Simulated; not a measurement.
# CH10BNOSi2: single point in a Gaussian basis in Python

Wanted for CH10BNOSi2: a single point in a Gaussian basis. SMILES: COBN([SiH3])[SiH3].

All numbers are computed with an electronic-structure code, driven from Python. Level of theory: PBE0+D3(BJ)/def2-SVP.

### Step 1. The structure

Bond lengths (14 of 15 bonds, heavy atoms first): C1–O2 1.407 Å, O2–B3 1.473 Å, B3–N4 1.530 Å, N4–Si5 1.796 Å, N4–Si6 1.794 Å, C1–H7 1.115 Å, C1–H8 1.109 Å, C1–H9 1.115 Å, B3–H10 1.185 Å, Si5–H11 1.471 Å, Si5–H12 1.471 Å, Si5–H13 1.472 Å, Si6–H14 1.472 Å, Si6–H15 1.471 Å. Angles (14 of 25 angles, heavy atoms first): C1–O2–B3 108.5°, O2–B3–N4 119.9°, B3–N4–Si5 109.4°, B3–N4–Si6 107.9°, Si5–N4–Si6 107.4°, O2–C1–H7 111.7°, O2–C1–H8 108.4°, O2–C1–H9 111.6°, O2–B3–H10 118.5°, N4–B3–H10 121.5°, N4–Si5–H11 109.6°, N4–Si5–H12 109.5°, N4–Si5–H13 110.2°, N4–Si6–H14 110.2°.

No structure file is read: the coordinates are typed or built in the script.

### Step 2. The code

energy.py

```python
import dft as az

BASIS_SET = "def2-SVP"
XC = "pbe0"
DISPERSION = "d3bj"


def main() -> None:
    geometry_ang = [
        ("C", (2.7248, -0.2403, -0.1236)),
        ("O", (1.7608, -0.0417, 0.8823)),
        ("B", (0.4828, -0.6135, 0.4233)),
        ("N", (-0.4949, 0.2487, -0.377)),
        ("Si", (-1.8831, -0.7591, -0.9074)),
        ("Si", (-1.1398, 1.5129, 0.7201)),
        ("H", (2.8993, -1.3241, -0.3181)),
        ("H", (3.687, 0.1879, 0.2251)),
        ("H", (2.4518, 0.291, -1.065)),
        ("H", (0.2567, -1.753, 0.6568)),
        ("H", (-2.8413, 0.0718, -1.6525)),
        ("H", (-1.4012, -1.8342, -1.7878)),
        ("H", (-2.5544, -1.3532, 0.2599)),
        ("H", (-1.7947, 0.8909, 1.8822)),
        ("H", (-0.0394, 2.3715, 1.1842)),
        ("H", (-2.1145, 2.3445, -0.0025)),
    ]
    ch10bnosi2 = az.Crystal.molecule()
    for symbol, xyz in geometry_ang:
        ch10bnosi2 = ch10bnosi2.atom(symbol, xyz)

    calculation = (
        ch10bnosi2.calculation()
        .basis(gaussian=BASIS_SET)
        .functional(XC, dispersion=DISPERSION)
    )
    print(calculation.to_yaml())
    outcome = calculation.run(threads=1)
    r = outcome.report

    print("reference energy %16.6f eV" % r["reference_energy_ev"])
    print("total energy     %16.6f eV" % r["free_energy_ev"])
    print("occupied orbitals outside the frozen core (up, down):", r["n_occupied"], " frozen:", r["n_frozen"], " virtual:", r["n_virtual"])

    state = r["mean_field"]["state"]
    print(f"mean field: {state['energy']['hartree']:.7f} Ha, <S^2> = {abs(state['spin_squared']):.4f}, stability: {state.get('stability', {}).get('kind')}")


if __name__ == "__main__":
    main()
```

### Step 3. Running it

Command:

```console
$ python energy.py
```

Output:

```text
crystal:
  periodic: [false, false, false]
  atoms:
    - { symbol: C, position_ang: [2.7248, -0.2403, -0.1236] }
    - { symbol: O, position_ang: [1.7608, -0.0417, 0.8823] }
    - { symbol: B, position_ang: [0.4828, -0.6135, 0.4233] }
    - { symbol: "N", position_ang: [-0.4949, 0.2487, -0.377] }
    - { symbol: Si, position_ang: [-1.8831, -0.7591, -0.9074] }
    - { symbol: Si, position_ang: [-1.1398, 1.5129, 0.7201] }
    - { symbol: H, position_ang: [2.8993, -1.3241, -0.3181] }
    - { symbol: H, position_ang: [3.687, 0.1879, 0.2251] }
    - { symbol: H, position_ang: [2.4518, 0.291, -1.065] }
    - { symbol: H, position_ang: [0.2567, -1.753, 0.6568] }
    - { symbol: H, position_ang: [-2.8413, 0.0718, -1.6525] }
    - { symbol: H, position_ang: [-1.4012, -1.8342, -1.7878] }
    - { symbol: H, position_ang: [-2.5544, -1.3532, 0.2599] }
    - { symbol: H, position_ang: [-1.7947, 0.8909, 1.8822] }
    - { symbol: H, position_ang: [-0.0394, 2.3715, 1.1842] }
    - { symbol: H, position_ang: [-2.1145, 2.3445, -0.0025] }
basis:
  gaussian:
    orbitals: def2-SVP
hamiltonian:
  xc: pbe0
  dispersion: d3bj

reference energy    -21147.921046 eV
total energy        -21148.269134 eV
occupied orbitals outside the frozen core (up, down): [32, 32]  frozen: 0  virtual: [110, 110]
mean field: -777.1717639 Ha, <S^2> = 0.0000, stability: minimum
```

It took 5.7 s on 1 thread of Arm Neoverse V2, shared host; peak memory 0.37 GiB.

Lines on the test bed's own set-up are left out of the output.

### Step 4. The run's own record

The report of the run holds:

```csv
item,value
SCF cycles in all,16
orbitals,142
total energy (eV),-21148.26913
```

### Step 5. Again, from the shell

The engine's input of that run, saved to a file, gives the whole log.

input.yaml

```yaml
crystal:
  periodic: [false, false, false]
  atoms:
    - { symbol: C, position_ang: [2.7248, -0.2403, -0.1236] }
    - { symbol: O, position_ang: [1.7608, -0.0417, 0.8823] }
    - { symbol: B, position_ang: [0.4828, -0.6135, 0.4233] }
    - { symbol: "N", position_ang: [-0.4949, 0.2487, -0.377] }
    - { symbol: Si, position_ang: [-1.8831, -0.7591, -0.9074] }
    - { symbol: Si, position_ang: [-1.1398, 1.5129, 0.7201] }
    - { symbol: H, position_ang: [2.8993, -1.3241, -0.3181] }
    - { symbol: H, position_ang: [3.687, 0.1879, 0.2251] }
    - { symbol: H, position_ang: [2.4518, 0.291, -1.065] }
    - { symbol: H, position_ang: [0.2567, -1.753, 0.6568] }
    - { symbol: H, position_ang: [-2.8413, 0.0718, -1.6525] }
    - { symbol: H, position_ang: [-1.4012, -1.8342, -1.7878] }
    - { symbol: H, position_ang: [-2.5544, -1.3532, 0.2599] }
    - { symbol: H, position_ang: [-1.7947, 0.8909, 1.8822] }
    - { symbol: H, position_ang: [-0.0394, 2.3715, 1.1842] }
    - { symbol: H, position_ang: [-2.1145, 2.3445, -0.0025] }
basis:
  gaussian: { orbitals: def2-SVP }
hamiltonian:
  xc: pbe0
  dispersion: d3bj
```

Command:

```console
$ dft run input.yaml --threads 1 --pin off --max-ram 4096MiB --backend cpu --events-out ev --progress --plain --runs-dir out
```

Output:

```text
Warning: RAYON_NUM_THREADS=1 ignored (pool sized by the plan → 1); use --threads N
Engine: dft, aarch64-unknown-linux-gnu
Functional definition: PBE0
  parameter a = 0.25
  parameter kappa = 0.804
  parameter beta = 0.06672455060314922
  exchange = (1 - a)*pbe_x(kappa = kappa, mu = beta*pi^2/3) + a*exact_x
  correlation = pbe_c(beta = beta)
1599 factors; their error is unknown
mean field evaluation 1: about -21141.5106 eV, gradient 5.5e1 eV
mean field evaluation 2: about -21132.2092 eV, gradient 8.4e1 eV
mean field evaluation 4: about -21147.7875 eV, gradient 4.1e0 eV
mean field evaluation 8: about -21147.9209 eV, gradient 2.1e-1 eV
mean field evaluation 16: about -21147.9210 eV, gradient 1.7e-5 eV
mean field -21147.92101281 eV, -777.1717626452 hartree, gradient 1.7e-5 eV, S^2 0.000000; 0 other end points of the search recorded, 0 dependent functions left out
reference -21147.92104639 eV, -777.1717638792 hartree; 32, 32 occupied and 110, 110 virtual orbitals, 1599 factors
Total energy: -21148.26913450 eV, -777.1845558810 hartree
```

Wall time 5.4 s (1 thread of Arm Neoverse V2, shared host); peak memory 0.31 GiB.

Script and command line differ by 0.000 meV in the energy.

### Step 6. Summary of results

```
    quantity           value
total energy  -21148.2691 eV
```

What this shows: The run converged in 16 cycles with 142 orbitals. The geometry is a force-field or estimated start, not a minimum of this method, and the basis set is short of its limit. Total less reference energy is the dispersion correction.
